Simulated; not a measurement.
# C6F4I2: harmonic frequencies at the relaxed geometry in Python

At which frequencies does C6F4I2 vibrate? Wanted for C6F4I2: harmonic frequencies at the relaxed geometry.

All numbers are computed with the Python package of the program. Level of theory: B3LYP/def2-SVP.

## (1) Starting point

Bond lengths: F1–C2 1.342 Å, C2–C3 1.394 Å, C3–F4 1.342 Å, C3–C5 1.393 Å, C5–I6 2.080 Å, C5–C7 1.393 Å, C7–F8 1.342 Å, C7–C9 1.394 Å, C9–F10 1.342 Å, C2–C11 1.393 Å, C9–C11 1.393 Å, C11–I12 2.080 Å. Angles (14 of 18 angles, heavy atoms first): F1–C2–C3 118.8°, F1–C2–C11 120.7°, C3–C2–C11 120.5°, C2–C3–F4 118.8°, C2–C3–C5 120.5°, F4–C3–C5 120.7°, C3–C5–I6 120.5°, C3–C5–C7 119.0°, I6–C5–C7 120.5°, C5–C7–F8 120.7°, C5–C7–C9 120.5°, F8–C7–C9 118.8°, C7–C9–F10 118.8°, C7–C9–C11 120.5°.

c6f4i2.xyz, read by the script:

```xyz
12

F    -2.37490    1.34410   -0.06780
C    -1.21570    0.66970   -0.03500
C    -0.02210    1.38800    0.02240
F    -0.07490    2.72840    0.04290
C     1.20190    0.72340    0.05780
I     2.98230    1.79490    0.14340
C     1.21570   -0.66970    0.03500
F     2.37490   -1.34410    0.06770
C     0.02210   -1.38800   -0.02240
F     0.07490   -2.72840   -0.04280
C    -1.20190   -0.72340   -0.05780
I    -2.98230   -1.79490   -0.14340
```

## (2) Script

The input, run_freq.py:

```python
import itertools

import dft as az
from ase.data import atomic_numbers, covalent_radii
import numpy as np

mol = az.Crystal.molecule_from_extxyz('c6f4i2.xyz')

setup = (
    mol.calculation()
    .basis(gaussian='def2-SVP')
    .functional('B3LYP')
)
symbols = [site.symbol for site in mol.cartesian_sites]
start = np.array([site.position_ang for site in mol.cartesian_sites], dtype=float)
rep = setup.relax(force_tolerance=0.003, max_steps=100).run().report
end = np.array(rep['positions_ang'])

radius = [covalent_radii[atomic_numbers[s]] for s in symbols]
span = lambda where, i, j: np.linalg.norm(where[i] - where[j])
bonded = [(i, j) for i, j in itertools.combinations(range(len(symbols)), 2) if min(span(start, i, j), span(end, i, j)) < 1.2 * (radius[i] + radius[j])]
print('pair        before    after (A)')
for i, j in bonded:
    print(f'{symbols[i]}{i}-{symbols[j]}{j}'.ljust(10), f'{span(start, i, j):8.4f} {span(end, i, j):8.4f}')

minimum = az.Crystal.molecule()
for symbol, place in zip(symbols, end):
    minimum = minimum.atom(symbol, place.tolist())
vibrating = (
    minimum.calculation()
    .basis(gaussian='def2-SVP')
    .functional('B3LYP')
    .phonons(temperatures=(298.15, 498.15, 100))
)
vib = vibrating.run().report['vibrations']
sums = vib['harmonic_sums']
modes = [m['omega_inv_cm'] for m in sums['modes_at_gamma'] if m['rigid_motion'] == 'no']
for number, w in enumerate(modes, start=1):
    print(f'mode {number:2d} {w:9.1f} 1/cm {w / 8065.544 * 1000:8.2f} meV')
print('imaginary modes:', sum(w < 0 for w in modes), ' zero-point energy:', round(sums['zero_point_energy_ev'], 4), 'eV')
print('T (K)   F_vib (eV)   S_vib (meV/K)   C_vib (meV/K)')
for row in zip(sums['temperatures_k'], sums['vibrational_free_energy_ev'], vib['entropy_ev_per_k'], vib['heat_capacity_ev_per_k']):
    print(f'{row[0]:6.1f} {row[1]:11.4f} {1000 * row[2]:13.4f} {1000 * row[3]:15.4f}')
```

## (3) What the engine is handed

The engine receives this input (first run):

```yaml
crystal:
  periodic: [false, false, false]
  atoms:
    - { symbol: F, position_ang: [-2.3749, 1.3441, -0.0678] }
    - { symbol: C, position_ang: [-1.2157, 0.6697, -0.035] }
    - { symbol: C, position_ang: [-0.0221, 1.388, 0.0224] }
    - { symbol: F, position_ang: [-0.0749, 2.7284, 0.0429] }
    - { symbol: C, position_ang: [1.2019, 0.7234, 0.0578] }
    - { symbol: I, position_ang: [2.9823, 1.7949, 0.1434] }
    - { symbol: C, position_ang: [1.2157, -0.6697, 0.035] }
    - { symbol: F, position_ang: [2.3749, -1.3441, 0.0677] }
    - { symbol: C, position_ang: [0.0221, -1.388, -0.0224] }
    - { symbol: F, position_ang: [0.0749, -2.7284, -0.0428] }
    - { symbol: C, position_ang: [-1.2019, -0.7234, -0.0578] }
    - { symbol: I, position_ang: [-2.9823, -1.7949, -0.1434] }
basis:
  gaussian:
    orbitals: def2-SVP
hamiltonian:
  xc: b3lyp
relax:
  f_tol: 0.003
  max_steps: 100
```

## (4) Launch

The run is started by

```
python run_freq.py
```

Standard output:

```text
pair        before    after (A)
F0-C1        1.3415   1.3287
C1-C2        1.3942   1.3986
C1-C10       1.3934   1.3981
C2-F3        1.3416   1.3287
C2-C4        1.3932   1.3981
C4-I5        2.0797   2.1024
C4-C6        1.3934   1.3981
C6-F7        1.3415   1.3287
C6-C8        1.3942   1.3986
C8-F9        1.3416   1.3287
C8-C10       1.3932   1.3981
C10-I11      2.0797   2.1024
mode  1      50.7 1/cm     6.29 meV
mode  2     110.7 1/cm    13.73 meV
mode  3     121.4 1/cm    15.05 meV
mode  4     126.8 1/cm    15.73 meV
mode  5     150.7 1/cm    18.68 meV
mode  6     157.9 1/cm    19.57 meV
mode  7     203.9 1/cm    25.28 meV
mode  8     243.3 1/cm    30.16 meV
mode  9     304.2 1/cm    37.72 meV
mode 10     311.6 1/cm    38.63 meV
mode 11     327.4 1/cm    40.60 meV
mode 12     411.8 1/cm    51.06 meV
mode 13     431.1 1/cm    53.45 meV
mode 14     441.8 1/cm    54.77 meV
mode 15     506.9 1/cm    62.85 meV
mode 16     597.7 1/cm    74.11 meV
mode 17     640.9 1/cm    79.46 meV
mode 18     664.8 1/cm    82.42 meV
mode 19     733.6 1/cm    90.96 meV
mode 20     760.1 1/cm    94.24 meV
mode 21     887.3 1/cm   110.01 meV
mode 22     990.3 1/cm   122.79 meV
mode 23    1189.2 1/cm   147.45 meV
mode 24    1257.7 1/cm   155.93 meV
mode 25    1327.2 1/cm   164.55 meV
mode 26    1438.0 1/cm   178.29 meV
mode 27    1474.1 1/cm   182.76 meV
mode 28    1527.1 1/cm   189.34 meV
mode 29    1640.6 1/cm   203.41 meV
mode 30    1643.3 1/cm   203.75 meV
imaginary modes: 0  zero-point energy: 1.2815 eV
T (K)   F_vib (eV)   S_vib (meV/K)   C_vib (meV/K)
 298.1      1.0861        1.4130          1.3747
 398.1      0.9226        1.8474          1.6307
 498.1      0.7182        2.2352          1.8291
```

Wall time 4.6 min (1 thread of AMD EPYC 9R45 (Zen 5), shared host); peak memory 0.91 GiB.

## (5) Inputs of later runs

The engine's inputs for the other runs:

Run 2, against run 1:

```diff
@@ -4,12 +4,12 @@
-    - { symbol: F, position_ang: [-2.3749, 1.3441, -0.0678] }
-    - { symbol: C, position_ang: [-1.2157, 0.6697, -0.035] }
-    - { symbol: C, position_ang: [-0.0221, 1.388, 0.0224] }
-    - { symbol: F, position_ang: [-0.0749, 2.7284, 0.0429] }
-    - { symbol: C, position_ang: [1.2019, 0.7234, 0.0578] }
-    - { symbol: I, position_ang: [2.9823, 1.7949, 0.1434] }
-    - { symbol: C, position_ang: [1.2157, -0.6697, 0.035] }
-    - { symbol: F, position_ang: [2.3749, -1.3441, 0.0677] }
-    - { symbol: C, position_ang: [0.0221, -1.388, -0.0224] }
-    - { symbol: F, position_ang: [0.0749, -2.7284, -0.0428] }
-    - { symbol: C, position_ang: [-1.2019, -0.7234, -0.0578] }
-    - { symbol: I, position_ang: [-2.9823, -1.7949, -0.1434] }
+    - { symbol: F, position_ang: [-2.3641216669145857, 1.3449116595920427, -0.06732962676996238] }
+    - { symbol: C, position_ang: [-1.2192215427128066, 0.6713565852820361, -0.03508825267941712] }
+    - { symbol: C, position_ang: [-0.02195654530292886, 1.3919250605952056, 0.02246804312925221] }
+    - { symbol: F, position_ang: [-0.08066618491803926, 2.7192037370578355, 0.04247226961206239] }
+    - { symbol: C, position_ang: [1.2071423447978622, 0.7265158136691708, 0.05804569947275167] }
+    - { symbol: I, position_ang: [3.006916364084762, 1.8097091992484444, 0.1445883306501173] }
+    - { symbol: C, position_ang: [1.219220997811254, -0.6713567745311071, 0.03510265244187345] }
+    - { symbol: F, position_ang: [2.3641216318523806, -1.3449117388068244, 0.06732813126951828] }
+    - { symbol: C, position_ang: [0.021957044321696706, -1.391924792233395, -0.022482443181665247] }
+    - { symbol: F, position_ang: [0.08066626416637095, -2.7192037269828058, -0.04247077286496713] }
+    - { symbol: C, position_ang: [-1.20714234165375, -0.7265158258358544, -0.0580457002606119] }
+    - { symbol: I, position_ang: [-3.0069163655322155, -1.8097091970547485, -0.14458833081895156] }
@@ -21,3 +21,5 @@
-relax:
-  f_tol: 0.003
-  max_steps: 100
+phonons:
+  temperatures:
+    t_min: 298.15
+    t_max: 498.15
+    t_step: 100.0
```

## (6) The runs side by side

One row for each of the 2 runs:

| run | kind of run | energy from run 2 (eV) | SCF cycles in all | CPU time (s) |
| --- | --- | --- | --- | --- |
| 1 | relaxation | 0.0000 | 57 | 76 |
| 2 | phonons | 0.0000 | 138 | 200 |

## (7) Path of the relaxation of run 1

The steps of the relaxation:

| step | E - E(step 1) (eV) | largest force component (eV/Å) |
| --- | --- | --- |
| 1 | 0.0000 | 0.6547 |
| 2 | -0.0230 | 0.3269 |
| 3 | -0.0266 | 0.0555 |
| 4 | -0.0267 | 0.0120 |
| 5 | -0.0267 | 0.0026 |

Step 1 is the start.

Before: Bond lengths: F1–C2 1.342 Å, C2–C3 1.394 Å, C3–F4 1.342 Å, C3–C5 1.393 Å, C5–I6 2.080 Å, C5–C7 1.393 Å, C7–F8 1.342 Å, C7–C9 1.394 Å, C9–F10 1.342 Å, C2–C11 1.393 Å, C9–C11 1.393 Å, C11–I12 2.080 Å. Angles (14 of 18 angles, heavy atoms first): F1–C2–C3 118.8°, F1–C2–C11 120.7°, C3–C2–C11 120.5°, C2–C3–F4 118.8°, C2–C3–C5 120.5°, F4–C3–C5 120.7°, C3–C5–I6 120.5°, C3–C5–C7 119.0°, I6–C5–C7 120.5°, C5–C7–F8 120.7°, C5–C7–C9 120.5°, F8–C7–C9 118.8°, C7–C9–F10 118.8°, C7–C9–C11 120.5°.

After: Bond lengths: F1–C2 1.329 Å, C2–C3 1.399 Å, C3–F4 1.329 Å, C3–C5 1.398 Å, C5–I6 2.102 Å, C5–C7 1.398 Å, C7–F8 1.329 Å, C7–C9 1.399 Å, C9–F10 1.329 Å, C2–C11 1.398 Å, C9–C11 1.398 Å, C11–I12 2.102 Å. Angles (14 of 18 angles, heavy atoms first): F1–C2–C3 118.5°, F1–C2–C11 120.9°, C3–C2–C11 120.6°, C2–C3–F4 118.5°, C2–C3–C5 120.6°, F4–C3–C5 120.9°, C3–C5–I6 120.6°, C3–C5–C7 118.9°, I6–C5–C7 120.6°, C5–C7–F8 120.9°, C5–C7–C9 120.6°, F8–C7–C9 118.5°, C7–C9–F10 118.5°, C7–C9–C11 120.6°.

## (8) Harmonic frequencies

Frequencies (cm⁻¹; negative: imaginary): 51, 111, 121, 127, 151, 158, 204, 243, 304, 312, 327, 412, 431, 442, 507, 598, 641, 665, 734, 760, 887, 990, 1189, 1258, 1327, 1438, 1474, 1527, 1641, 1643.

## (9) Summary of results

| quantity | value |
| --- | --- |
| runs compared | 2 |
| moves of the relaxation of run 1 | 4 |
| energy gained in run 1 | 0.027 eV |
| last largest force component of run 1 | 0.0026 eV/Å |
| highest frequency | 1643 cm⁻¹ |
| imaginary modes | 0 |
| zero-point energy | 1.282 eV |

What this shows: Run 1: After 4 moves the largest shift is 0.029 Å. All frequencies are real, so the geometry is a minimum. The values are harmonic; measured fundamentals also hold anharmonic shifts, mostly downward for stretches. Caveats:
- The frequencies are harmonic and unscaled, in a modest basis.
- def2 sets replace the cores of elements past krypton by effective core potentials.
- b3lyp holds the VWN-RPA fit, as in Gaussian; the form of ORCA and Turbomole is b3lyp5.
